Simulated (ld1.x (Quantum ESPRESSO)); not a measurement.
**A PAW potential for Te, from input to tests**

Task: generate the file, and judge it by its errors in other configurations, its logarithmic derivatives, its ghosts and its cutoff.

Program: ld1.x (Quantum ESPRESSO) 7.5. Reference atom: LDA (PW92), scalar-relativistic, spherical and spin-unpolarised. All values are calculated.

## Step 1: The design

Typed settings, in words:

| Item | Value |
| --- | --- |
| element | tellurium (Te, Z = 52) |
| type | PAW |
| frozen core | [Kr] 4d10 |
| valence charge | 6 |
| reference configuration | 5s2 5p4 |
| partial waves | 5s (bound): rcut 1.75, rcutus 1.85 bohr; 5s channel at 0.15 Ry: rcut 1.75, rcutus 1.85 bohr; 5p (bound): rcut 1.80, rcutus 1.90 bohr; 5p channel at 4.2 Ry: rcut 1.80, rcutus 1.90 bohr; 5d channel at 0.35 Ry: rcut 1.35, rcutus 1.70 bohr; 5d channel at 1.85 Ry: rcut 1.35, rcutus 1.70 bohr |
| local potential | all-electron potential smoothed inside 1.30 bohr (lloc = -1) |
| core correction | Bessel-smoothed model core, default radius (core density twice the valence density) |
| augmentation charge | PSQ, inside the norm-conserving radii |

## Step 2: Generation

File Te.in:

```
 &input
   title='Te', zed=52., rel=1, dft='PW', iswitch=3,
   config='[Kr] 4d10 5s2 5p4 5d-2',
   nld=3, rlderiv=2.05, eminld=-3.0, emaxld=5.0, deld=0.02
 /
 &inputp
   pseudotype=3, lpaw=.true., tm=.true., lloc=-1, rcloc=1.30,
   nlcc=.true., new_core_ps=.true.,
   which_augfun='PSQ', rmatch_augfun_nc=.true.,
   file_pseudopw='Te.UPF', file_wfcaegen='ae.wfc', file_wfcncgen='nc.wfc', file_beta='beta', file_chi='chi', file_wfcusgen='us.wfc'
 /
6
5S  1  0   2.00   0.00  1.75  1.85  0.0
5S  1  0   0.00   0.15  1.75  1.85  0.0
5P  2  1   4.00   0.00  1.80  1.90  0.0
5P  2  1   0.00   4.20  1.80  1.90  0.0
5D  3  2  -2.00   0.35  1.35  1.70  0.0
5D  3  2  -2.00   1.85  1.35  1.70  0.0
 &test
   configts(1)='5s2 5p4'
 /
```

On the command line:

```console
$ ld1.x < Te.in > Te.out
```

What the program wrote to Te.out (without the banner and most projector matrices):

```text
     Program LD1 v.7.5
     --------------------------- All-electron run ----------------------------

     Te
     scalar relativistic calculation

     atomic number is 52.00
     dft =PW   lsd =0 sic =0 latt =0  beta=0.20 tr2=1.0E-14
     Exchange-correlation= PW
                           (   1   4   0   0   0   0   0)
     mesh =1245 r(mesh) =  99.36066 a.u. xmin = -7.00 dx = 0.01250
     1 Ry =  13.60569312 eV, c = 137.03599908

     n l     nl                  e(Ry)          e(Ha)          e(eV)
     1 0     1S 1( 2.00)     -2322.0749     -1161.0374    -31593.4379
     2 0     2S 1( 2.00)      -356.1607      -178.0804     -4845.8134
     2 1     2P 1( 6.00)      -319.9065      -159.9533     -4352.5498
     3 0     3S 1( 2.00)       -70.8393       -35.4197      -963.8184
     3 1     3P 1( 6.00)       -59.0535       -29.5268      -803.4642
     4 0     4S 1( 2.00)       -12.0534        -6.0267      -163.9953
     4 1     4P 1( 6.00)        -8.3933        -4.1967      -114.1969
     3 2     3D 1(10.00)       -41.1810       -20.5905      -560.2962
     4 2     4D 1(10.00)        -3.0649        -1.5325       -41.7006
     5 0     5S 1( 2.00)        -1.1288        -0.5644       -15.3576
     5 1     5P 1( 4.00)        -0.4492        -0.2246        -6.1111

     final scf error:  9.6E-15 reached in  36 iterations

     Etot =  -13577.696645 Ry,   -6788.848323 Ha, -184733.973871 eV

     Ekin =   14222.642565 Ry,    7111.321283 Ha,  193508.910144 eV
     Encl =  -32856.295653 Ry,  -16428.147827 Ha, -447032.675818 eV
     Eh   =    5395.634599 Ry,    2697.817299 Ha,   73411.348555 eV
     Exc  =    -339.678156 Ry,    -169.839078 Ha,   -4621.556751 eV

     normalization and overlap integrals

     s(1S/1S) =  1.000000  <r> =   0.0278  <r2> =    0.0010  r(max) =   0.0181
     s(2S/2S) =  1.000000  <r> =   0.1200  <r2> =    0.0170  r(max) =   0.1014
     s(2P/2P) =  1.000000  <r> =   0.1048  <r2> =    0.0134  r(max) =   0.0810
     s(3S/3S) =  1.000000  <r> =   0.3226  <r2> =    0.1190  r(max) =   0.2934
     s(3P/3P) =  1.000000  <r> =   0.3206  <r2> =    0.1192  r(max) =   0.2861
     s(4S/4S) =  1.000000  <r> =   0.7647  <r2> =    0.6613  r(max) =   0.7038
     s(4P/4P) =  1.000000  <r> =   0.8213  <r2> =    0.7700  r(max) =   0.7399
     s(3D/3D) =  1.000000  <r> =   0.2970  <r2> =    0.1045  r(max) =   0.2372
     s(4D/4D) =  1.000000  <r> =   0.9732  <r2> =    1.1146  r(max) =   0.8076
     s(5S/5S) =  1.000000  <r> =   2.0760  <r2> =    4.9007  r(max) =   1.7749
     s(5P/5P) =  1.000000  <r> =   2.6628  <r2> =    8.2316  r(max) =   2.1679

     ------------------------ End of All-electron run ------------------------

     --------------------- Generating PAW atomic setup --------------------

      Generating local potential from pseudized AE potential:
      Matching radius rcloc =   1.3000

      Local pseudo, rcloc= 1.315 Estimated cut-off energy=    14.43 Ry

      Computing core charge for nlcc:

       r > 1.49 : true rho core
      Core charge pseudized with two Bessel functions
      Integrated core pseudo-charge :  16.20
      Wfc-us  5S rcutus= 1.866  Estimated cut-off energy=    13.01 Ry
      Wfc-us  5S rcutus= 1.866  Estimated cut-off energy=    15.09 Ry
      Wfc-us  5P rcutus= 1.913  Estimated cut-off energy=    19.86 Ry
      Wfc-us  5P rcutus= 1.913  Estimated cut-off energy=    29.53 Ry
      Wfc-us  5D rcutus= 1.688  Estimated cut-off energy=    75.55 Ry
      Wfc-us  5D rcutus= 1.688  Estimated cut-off energy=    35.53 Ry

     Required augmentation: PSQ   radius:    1.900000

     Q pseudized with Bessel functions
     Expected ecutrho=     216.5428 due to l1=  2   l2=  2

     Estimated PAW energy = -350.984112 Ryd

     The PAW screened D coefficients
     2.85035     2.48564     0.00000     0.00000     0.00000     0.00000
     2.48564     2.17213     0.00000     0.00000     0.00000     0.00000
     0.00000     0.00000     0.69855     1.13590     0.00000     0.00000
     0.00000     0.00000     1.13590     1.92814     0.00000     0.00000
     0.00000     0.00000     0.00000     0.00000    -3.83765    -0.86436
     0.00000     0.00000     0.00000     0.00000    -0.86436     0.48836

     The PAW descreened D coefficients (US)
     1.97124     1.46461     0.00000     0.00000     0.00000     0.00000
     1.46461     1.09348     0.00000     0.00000     0.00000     0.00000
     0.00000     0.00000     1.28760     1.00961     0.00000     0.00000
     0.00000     0.00000     1.00961     0.85520     0.00000     0.00000
     0.00000     0.00000     0.00000     0.00000   -40.95345     1.68117
     0.00000     0.00000     0.00000     0.00000     1.68117     3.86090

     ------------------- End of pseudopotential generation -------------------

     [... the all-electron block is printed once more ...]


     Computing logarithmic derivative in   2.04936
     Computing logarithmic derivative in   2.04936
     Computing the partial wave expansion
     R is outside the sphere for l=    0 j= 0.00
     R is outside the sphere for l=    0 j= 0.00
     R is outside the sphere for l=    1 j= 0.00
     R is outside the sphere for l=    1 j= 0.00
     R is outside the sphere for l=    2 j= 0.00
     R is outside the sphere for l=    2 j= 0.00

     ---------------------- Testing the pseudopotential ----------------------

     Te
     scalar relativistic calculation

     atomic number is 52.00   valence charge is  6.00
     dft = SLA  PW   NOGX NOGC   lsd =0 sic =0 latt =0  beta=0.20 tr2=1.0E-14
     mesh =1245 r(mesh) =  99.36066 xmin = -7.00 dx = 0.01250

     n l     nl             e AE (Ry)        e PS (Ry)    De AE-PS (Ry)
     1 0     5S   1( 2.00)       -1.12876       -1.12877        0.00001
     2 1     5P   1( 4.00)       -0.44916       -0.44916        0.00000

     eps = 2.4E-15  iter =  3

     Etot =  -13577.696645 Ry,   -6788.848323 Ha, -184733.973871 eV
     Etotps =  -350.984129 Ry,    -175.492064 Ha,   -4775.382348 eV

     Ekin =      34.410949 Ry,      17.205474 Ha,     468.184810 eV
     Encl =     -58.941094 Ry,     -29.470547 Ha,    -801.934432 eV
     Ehrt =      13.224169 Ry,       6.612084 Ha,     179.923981 eV
     Ecxc =    -339.678153 Ry,    -169.839076 Ha,   -4621.556707 eV
     (Ecc =     -30.570511 Ry,     -15.285256 Ha,    -415.932995 eV)

     ---------------------- End of pseudopotential test ----------------------
```

It took 1.9 s on 1 thread of Neoverse-V2, shared host. (Generation and the later configuration tests together.)

All-electron and pseudo partial waves u(r) = r·R(r), from the program's wave files:

```
r (bohr)    5s AE   5s PS    5p AE   5p PS
   0.095  -0.1609  0.0471  -0.0826  0.0026
   0.190   0.2013  0.0947   0.1716  0.0105
   0.285   0.2209  0.1432   0.1626  0.0236
   0.380  -0.0347  0.1930  -0.0165  0.0419
   0.475  -0.2808  0.2442  -0.1944  0.0653
   0.570  -0.3971  0.2968  -0.2958  0.0937
   0.665  -0.3801  0.3507  -0.3122  0.1267
   0.760  -0.2696  0.4054  -0.2628  0.1641
   0.855  -0.1092  0.4604  -0.1719  0.2054
   0.950   0.0671  0.5147  -0.0604  0.2500
   1.045   0.2371  0.5675   0.0570  0.2971
   1.140   0.3886  0.6177   0.1708  0.3457
   1.235   0.5157  0.6640   0.2752  0.3949
   1.330   0.6167  0.7053   0.3674  0.4436
   1.425   0.6928  0.7405   0.4461  0.4905
   1.520   0.7464  0.7684   0.5117  0.5345
   1.615   0.7802  0.7882   0.5646  0.5743
   1.710   0.7975  0.7993   0.6059  0.6089
   1.805   0.8008  0.8009   0.6368  0.6372
   1.900   0.7932  0.7932   0.6585  0.6585
   1.995   0.7769  0.7769   0.6723  0.6723
   2.090   0.7538  0.7538   0.6793  0.6793
   2.185   0.7258  0.7258   0.6804  0.6804
   2.280   0.6944  0.6944   0.6767  0.6767
   2.375   0.6606  0.6606   0.6689  0.6689
   2.470   0.6254  0.6254   0.6577  0.6577
```

## Step 3: Testing the new file in other configurations

File Te.test.in:

```
 &input
   title='Te', zed=52., rel=1, dft='PW', iswitch=2,
   config='[Kr] 4d10 5s2 5p4 5d-2'
 /
 &test
   file_pseudo='Te.UPF', nconf=10,
   configts(1)='5s2 5p4',
   configts(2)='5s2 5p3',
   configts(3)='5s2 5p2',
   configts(4)='5s2 5p1',
   configts(5)='5s2 5p4.3',
   configts(6)='5s1 5p5',
   configts(7)='5s2 5p3.5',
   configts(8)='5s2 5p0',
   configts(9)='5s2 5p4', lsdts(9)=1,
   configts(10)='5s2 5p3', lsdts(10)=1
 /
```

On the command line:

```console
$ ld1.x < Te.test.in > Te.test.out
```

Te.test.out, the pseudopotential blocks:

```text
     ---------------------- Testing the pseudopotential ----------------------

     Te
     scalar relativistic calculation

     atomic number is 52.00   valence charge is  6.00
     dft =SLA  PW   NOGX NOGC   lsd =0 sic =0 latt =0  beta=0.20 tr2=1.0E-14
     mesh =1245 r(mesh) =  99.36066 xmin = -7.00 dx = 0.01250

     n l     nl             e AE (Ry)        e PS (Ry)    De AE-PS (Ry)
     1 0     5S   1( 2.00)       -1.12876       -1.12877        0.00001
     2 1     5P   1( 4.00)       -0.44916       -0.44916        0.00000

     eps = 2.4E-15  iter =  3

     Etot =  -13577.696645 Ry,   -6788.848323 Ha, -184733.973871 eV
     Etotps =  -350.984129 Ry,    -175.492064 Ha,   -4775.382348 eV

     Ekin =      34.410949 Ry,      17.205474 Ha,     468.184810 eV
     Encl =     -58.941094 Ry,     -29.470547 Ha,    -801.934432 eV
     Ehrt =      13.224169 Ry,       6.612084 Ha,     179.923981 eV
     Ecxc =    -339.678153 Ry,    -169.839076 Ha,   -4621.556707 eV
     (Ecc =     -30.570511 Ry,     -15.285256 Ha,    -415.932995 eV)

     ---------------------- End of pseudopotential test ----------------------

     ---------------------- Testing the pseudopotential ----------------------

     Te
     [...]
     n l     nl             e AE (Ry)        e PS (Ry)    De AE-PS (Ry)
     1 0     5S   1( 2.00)       -1.74434       -1.74597        0.00163
     2 1     5P   1( 3.00)       -1.02096       -1.02183        0.00087

     eps = 2.4E-15  iter = 11

     Etot =  -13576.968285 Ry,   -6788.484143 Ha, -184724.064028 eV
     Etotps =  -350.255260 Ry,    -175.127630 Ha,   -4765.465588 eV
     dEtot_ae =       0.728360 Ry
     dEtot_ps =       0.728868 Ry,   Delta E=      -0.000508 Ry

     [...]
     ---------------------- End of pseudopotential test ----------------------

     ---------------------- Testing the pseudopotential ----------------------

     Te
     [...]
     n l     nl             e AE (Ry)        e PS (Ry)    De AE-PS (Ry)
     1 0     5S   1( 2.00)       -2.43060       -2.43663        0.00603  !
     2 1     5P   1( 2.00)       -1.66013       -1.66402        0.00390

     eps = 1.3E-16  iter =  7

     Etot =  -13575.632948 Ry,   -6787.816474 Ha, -184705.895845 eV
     Etotps =  -348.917425 Ry,    -174.458713 Ha,   -4747.263412 eV
     dEtot_ae =       2.063697 Ry
     dEtot_ps =       2.066704 Ry,   Delta E=      -0.003007 Ry

     [...]
     ---------------------- End of pseudopotential test ----------------------

     ---------------------- Testing the pseudopotential ----------------------

     Te
     [...]
     n l     nl             e AE (Ry)        e PS (Ry)    De AE-PS (Ry)
     1 0     5S   1( 2.00)       -3.17060       -3.18551        0.01491  !
     2 1     5P   1( 1.00)       -2.35084       -2.36166        0.01082  !

     eps = 7.5E-15  iter =  9

     Etot =  -13573.631776 Ry,   -6786.815888 Ha, -184678.668514 eV
     Etotps =  -346.908767 Ry,    -173.454383 Ha,   -4719.934224 eV
     dEtot_ae =       4.064869 Ry
     dEtot_ps =       4.075362 Ry,   Delta E=      -0.010493 Ry

     [...]
     ---------------------- End of pseudopotential test ----------------------

     ---------------------- Testing the pseudopotential ----------------------

     Te
     [...]
     n l     nl             e AE (Ry)        e PS (Ry)    De AE-PS (Ry)
     1 0     5S   1( 2.00)       -0.96215       -0.96200       -0.00015
     2 1     5P   1( 4.30)       -0.29455       -0.29451       -0.00004

     eps = 4.2E-15  iter =  7

     Etot =  -13577.807945 Ry,   -6788.903973 Ha, -184735.488183 eV
     Etotps =  -351.095448 Ry,    -175.547724 Ha,   -4776.896921 eV
     dEtot_ae =      -0.111300 Ry
     dEtot_ps =      -0.111319 Ry,   Delta E=       0.000019 Ry

     [...]
     ---------------------- End of pseudopotential test ----------------------

     ---------------------- Testing the pseudopotential ----------------------

     Te
     [...]
     n l     nl             e AE (Ry)        e PS (Ry)    De AE-PS (Ry)
     1 0     5S   1( 1.00)       -1.18452       -1.18599        0.00147
     2 1     5P   1( 5.00)       -0.48898       -0.48946        0.00048

     eps = 3.9E-15  iter =  9

     Etot =  -13577.009015 Ry,   -6788.504507 Ha, -184724.618185 eV
     Etotps =  -350.295955 Ry,    -175.147978 Ha,   -4766.019271 eV
     dEtot_ae =       0.687630 Ry
     dEtot_ps =       0.688173 Ry,   Delta E=      -0.000543 Ry

     [...]
     ---------------------- End of pseudopotential test ----------------------

     ---------------------- Testing the pseudopotential ----------------------

     Te
     [...]
     n l     nl             e AE (Ry)        e PS (Ry)    De AE-PS (Ry)
     1 0     5S   1( 2.00)       -1.42623       -1.42680        0.00056
     2 1     5P   1( 3.50)       -0.72531       -0.72556        0.00026

     eps = 6.1E-16  iter = 15

     Etot =  -13577.403996 Ry,   -6788.701998 Ha, -184729.992182 eV
     Etotps =  -350.691346 Ry,    -175.345673 Ha,   -4771.398835 eV
     dEtot_ae =       0.292649 Ry
     dEtot_ps =       0.292783 Ry,   Delta E=      -0.000134 Ry

     [...]
     ---------------------- End of pseudopotential test ----------------------

     ---------------------- Testing the pseudopotential ----------------------

     Te
     [...]
     n l     nl             e AE (Ry)        e PS (Ry)    De AE-PS (Ry)
     1 0     5S   1( 2.00)       -3.95217       -3.98277        0.03060  !
     2 1     5P   1( 0.00)       -3.08034       -3.10455        0.02421  !

     eps = 8.2E-17  iter =  7

     Etot =  -13570.919545 Ry,   -6785.459772 Ha, -184641.766720 eV
     Etotps =  -344.178992 Ry,    -172.089496 Ha,   -4682.793739 eV
     dEtot_ae =       6.777101 Ry
     dEtot_ps =       6.805137 Ry,   Delta E=      -0.028037 Ry

     [...]
     ---------------------- End of pseudopotential test ----------------------

     ---------------------- Testing the pseudopotential ----------------------

     Te
     [...]
     n l     nl             e AE (Ry)        e PS (Ry)    De AE-PS (Ry)
     1 0     5S   1( 1.00)       -1.16028       -1.16000       -0.00029
     2 1     5P   1( 3.00)       -0.48059       -0.48041       -0.00018
     1 0     5S   2( 1.00)       -1.08291       -1.08355        0.00064
     2 1     5P   2( 1.00)       -0.40448       -0.40488        0.00040

     eps = 2.6E-15  iter =  6

     Etot =  -13577.734432 Ry,   -6788.867216 Ha, -184734.487990 eV
     Etotps =  -351.021636 Ry,    -175.510818 Ha,   -4775.892663 eV
     dEtot_ae =      -0.037787 Ry
     dEtot_ps =      -0.037507 Ry,   Delta E=      -0.000280 Ry

     [...]
     ---------------------- End of pseudopotential test ----------------------

     ---------------------- Testing the pseudopotential ----------------------

     Te
     [...]
     n l     nl             e AE (Ry)        e PS (Ry)    De AE-PS (Ry)
     1 0     5S   1( 1.00)       -1.79460       -1.79596        0.00137
     2 1     5P   1( 3.00)       -1.07238       -1.07304        0.00066
     1 0     5S   2( 1.00)       -1.65829       -1.66160        0.00330
     2 1     5P   2( 0.00)       -0.93335       -0.93545        0.00211

     eps = 4.2E-15  iter = 12

     Etot =  -13577.070532 Ry,   -6788.535266 Ha, -184725.455170 eV
     Etotps =  -350.356504 Ry,    -175.178252 Ha,   -4766.843080 eV
     dEtot_ae =       0.626113 Ry
     dEtot_ps =       0.627625 Ry,   Delta E=      -0.001512 Ry

     [...]
     ---------------------- End of pseudopotential test ----------------------
```

Excitation and ionisation energies from 5s2 5p4, with the error of the potential. Spin-polarised rows fill open shells by Hund's rule and count from the unpolarised reference.

```csv
valence configuration,charge,ΔE all-electron (eV),error AE − PS (meV)
5s2 5p3,+1,9.910,-6.9
5s2 5p2,+2,28.078,-41
5s2 5p1,+3,55.305,-143
5s2 5p4.3,-0.3,-1.514,+0.3
5s1 5p5,0,9.356,-7.4
5s2 5p3.5,+0.5,3.982,-1.8
5s2 5p0,+4,92.207,-381
5s2 5p4 (spin-polarised),0,-0.514,-3.8
5s2 5p3 (spin-polarised),+1,8.519,-21
```

## Step 4: Scattering by logarithmic derivatives

Taken from the files of the generation run. The phase is arctan(r·u′/u) with u = r·R, unwrapped, with energies in Ry. A pole is an energy at which the radial function vanishes at the test radius. The pseudo phase is shifted by a multiple of π to meet the all-electron one at the reference energy. Levels narrower than the energy grid can be missing from the poles. Left out: d, where the overlap operator is not positive , so their phases aren't trusted. The last column is the largest difference on the grid between −1 and +1 Ry.

| channel | radius (bohr) | reference (Ry) | poles AE | poles PS | window around the reference with phases within 0.05 rad (Ry) | largest difference near zero (rad) |
| --- | --- | --- | --- | --- | --- | --- |
| s | 2.05 | -1.13 | 2.11 | 2.10 | the whole range | 0.000 |
| p | 2.05 | -0.45 | 3.99 | 3.15, 3.99 | below 3.1 | 0.002 |

Phases (rad) along the scan:

```
E (Ry)    p AE    p PS    s AE    s PS
 -3.00   1.209   1.206   1.058   1.058
 -2.52   1.158   1.156   0.913   0.912
 -2.04   1.085   1.083   0.635   0.635
 -1.56   0.970   0.969   0.077   0.077
 -1.08   0.773   0.772  -0.630  -0.630
 -0.60   0.400   0.400  -1.054  -1.054
 -0.12  -0.216  -0.216  -1.264  -1.264
  0.36  -0.779  -0.780  -1.381  -1.381
  0.84  -1.094  -1.096  -1.456  -1.456
  1.32  -1.264  -1.267  -1.509  -1.509
  1.80  -1.367  -1.369  -1.549  -1.549
  2.28  -1.436  -1.438  -1.582  -1.582
  2.76  -1.485  -1.488  -1.610  -1.611
  3.24  -1.524  -4.659  -1.636  -1.637
  3.72  -1.555  -4.697  -1.661  -1.663
  4.20  -1.582  -4.724  -1.686  -1.689
  4.68  -1.607  -4.748  -1.712  -1.718
```

## Step 5: Plane-wave convergence, by spherical Bessel functions

A separate test, outside the generator: the pseudo-atom's Hamiltonian at the reference potential is diagonalised in spherical Bessel functions j_l(qr) that vanish at 20 bohr, with q² up to the cutoff.

No cutoffs are read. The overlap operator is not positive in d (lowest eigenvalue -0.197), so the test is not defined there. Ghost test: ghost state, bound below the all-electron valence or empty levels of the same l: s at -141.3 eV (d not tested).

## Step 6: Outcome

| quantity | value |
| --- | --- |
| cutoffs | not determined |
| bound ghosts | s at -141.28 eV |
| largest test error (AE − PS), unpolarised tests | -381 meV, for 5s2 5p0 |
| largest phase difference near zero energy, channels read | 0.002 rad |
| lowest eigenvalue of the overlap (Bessel basis) | -0.197 (d) |
| density cutoff estimated by the generator | 217 Ry |

**Reading.** It has a bound ghost (s), a state that the atom doesn't have, and that rules the file out. The overlap operator is not positive definite in d, so a plane-wave run would break down once the basis is large enough. By total energies transferability is poor: the largest error is 381 meV on 92.2 eV, for 5s2 5p0. That test lies far up in energy; among those under 40 eV, nearer to bonding, the largest error is 41 meV. No cutoffs are read. Near zero energy the phases of the channels with partial waves that could be evaluated agree within 0.002 rad. All of this concerns the isolated atom, not yet a solid.
